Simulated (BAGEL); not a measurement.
# N2H4 (hydrazine) at HF/STO-3G (density fitting with qzvpp-jkfit)

Aim: the electronic atomisation energy of N2H4 (hydrazine) at HF/STO-3G (density fitting with qzvpp-jkfit), from 3 runs. 

The calculation is run with BAGEL 1.2.2.

8 further runs of the same task are left out: 8 set aside as unsound or not needed.

### 1 The system as given

N2H4 has 6 atoms, charge 0, and is taken as a singlet. As SMILES, `NN`. The shape is that of a PBE0-D4/def2-TZVP optimisation. This is one conformer, not always the lowest.

Bond lengths: N1–N2 1.415 Å, N1–H3 1.014 Å, N1–H4 1.011 Å, N2–H5 1.014 Å, N2–H6 1.011 Å. Angles: N1–N2–H5 112.7°, N1–N2–H6 108.2°, N2–N1–H3 112.7°, N2–N1–H4 108.2°, H5–N2–H6 108.3°, H3–N1–H4 108.3°.

### 2 The energy at HF/STO-3G (density fitting with qzvpp-jkfit)

input.json reads:

```json
{ "bagel" : [

{
  "title" : "molecule",
  "basis" : "sto-3g",
  "df_basis" : "qzvpp-jkfit",
  "angstrom" : true,
  "geometry" : [
    { "atom" : "N", "xyz" : [      -0.135100,      -0.701700,       0.195900 ] },
    { "atom" : "N", "xyz" : [       0.447300,       0.583800,       0.089900 ] },
    { "atom" : "H", "xyz" : [      -1.076200,      -0.737600,      -0.180500 ] },
    { "atom" : "H", "xyz" : [       0.438700,      -1.352200,      -0.322700 ] },
    { "atom" : "H", "xyz" : [       0.103900,       1.104700,      -0.709700 ] },
    { "atom" : "H", "xyz" : [       0.221500,       1.102900,       0.927100 ] }
  ]
},

{ "title" : "hf" },

{ "title" : "print", "file" : "orbitals.molden", "orbitals" : true }

]}
```

Run with:

```
$ BAGEL_NUM_THREADS=1 BAGEL input.json > input.out
```

What it wrote:

```text
* using 1 threads per process

  ===============================================================
  ===============================================================

  *** Geometry ***

  { "atom" : "N", "xyz" : [     -0.255302,     -1.326021,      0.370197 ] },
  { "atom" : "N", "xyz" : [      0.845274,      1.103222,      0.169886 ] },
  { "atom" : "H", "xyz" : [     -2.033723,     -1.393862,     -0.341096 ] },
  { "atom" : "H", "xyz" : [      0.829023,     -2.555288,     -0.609815 ] },
  { "atom" : "H", "xyz" : [      0.196343,      2.087580,     -1.341139 ] },
  { "atom" : "H", "xyz" : [      0.418574,      2.084179,      1.751965 ] },

  Number of auxiliary basis functions:      226

  Since a DF basis is specified, we compute 2- and 3-index integrals:
    o Being stored without compression. Storage requirement is 0.000 GB

  Number of basis functions:       14
  Number of electrons      :       18

    * METHOD: MOLECULE                             0.06

  *** RHF ***

  === Nuclear Repulsion ===
    41.8337110163

      * DIIS with orbital gradients will be used.

  === RHF iteration (sto-3g) ===
      0       -109.72957263          0.01306407           0.00
      1       -109.74265142          0.00242688           0.00
      2       -109.74358462          0.00090043           0.00
      3       -109.74376231          0.00011593           0.00
      4       -109.74376485          0.00001277           0.00
      5       -109.74376488          0.00000283           0.00
      6       -109.74376488          0.00000060           0.00
      7       -109.74376488          0.00000008           0.00
      8       -109.74376488          0.00000001           0.00
      9       -109.74376488          0.00000000           0.00
    * SCF iteration converged.

    * Permanent dipole moment:
           (    0.582642,    -0.219998,     0.533435) a.u.

    * METHOD: HF                                   0.06

    * METHOD: PRINT                                0.00

  ===============================================================
```

It took 0.4 s on 1 thread of Intel Xeon Platinum 8375C at 2.90GHz (Ice Lake), shared host; peak memory 0.079 GiB.

### 3 The H atom at the same level

calc.json reads:

```json
{ "bagel": [

{
  "title": "molecule",
  "basis": "sto-3g",
  "df_basis": "qzvpp-jkfit",
  "angstrom": "true",
  "geometry": [
    { "atom": "H", "xyz": [       0.000000,       0.000000,       0.000000 ] }
  ]
},

{
  "title": "uhf",
  "nopen": 1
},

{
  "title": "print",
  "file": "orbitals.molden",
  "orbitals": "true"
}

]}
```

Run with:

```
$ BAGEL_NUM_THREADS=1 BAGEL calc.json > calc.out
```

What it wrote:

```text
* using 1 threads per process

  ===============================================================
  ===============================================================

  *** Geometry ***

  { "atom" : "H", "xyz" : [      0.000000,      0.000000,      0.000000 ] },

  Number of auxiliary basis functions:       18

  Since a DF basis is specified, we compute 2- and 3-index integrals:
    o Being stored without compression. Storage requirement is 0.000 GB

  Number of basis functions:        1
  Number of electrons      :        1

    * METHOD: MOLECULE                             0.02

  *** Open-shell HF ***

  === Nuclear Repulsion ===
     0.0000000000

      * DIIS with orbital gradients will be used.

  === UHF iteration (sto-3g) ===
      0         -0.46658185          0.00000000           0.00
    * SCF iteration converged.

    * S^2 (UHF) is 0.7500

    * Permanent dipole moment:
           (    0.000000,     0.000000,     0.000000) a.u.

    * METHOD: UHF                                  0.02

    * METHOD: PRINT                                0.00

  ===============================================================
```

It took 0.32 s on 1 thread of Intel Xeon Platinum 8375C at 2.90GHz (Ice Lake), shared host; peak memory 0.079 GiB.

### 4 The N atom, same level

calc.json reads:

```json
{ "bagel": [

{
  "title": "molecule",
  "basis": "sto-3g",
  "df_basis": "qzvpp-jkfit",
  "angstrom": true,
  "geometry": [
    { "atom": "N", "xyz": [       0.000000,       0.000000,       0.000000 ] }
  ]
},

{ "title": "uhf", "nopen": 3 },

{ "title": "print", "file": "orbitals.molden", "orbitals": true }

]}
```

Run the same way, it converges to -53.71912 Eh (log not shown).

### 5 Results

At HF/STO-3G (density fitting with qzvpp-jkfit):

```
                     quantity          value
       molecule: total energy  -109.74376 Eh
      molecule: dipole moment         2.08 D
        molecule: HOMO energy       -9.14 eV
        molecule: LUMO energy       16.54 eV
      molecule: HOMO–LUMO gap       25.68 eV
         H atom: total energy    -0.46658 Eh
        H atom: dipole moment         0.00 D
                 H atom: ⟨S²⟩          0.750
         N atom: total energy   -53.71912 Eh
        N atom: dipole moment         0.00 D
                 N atom: ⟨S²⟩          3.750
electronic atomisation energy      11.951 eV
```

In words: Taking the molecule apart into free atoms costs 11.95 eV (276 kcal/mol), before zero-point energy and without spin-orbit coupling. Hartree–Fock lacks the correlation of the bonding pairs, which as a rule makes this value much too low; in minimal bases other errors can mask that. In a minimal basis such a difference can be off by several eV, whatever the method.
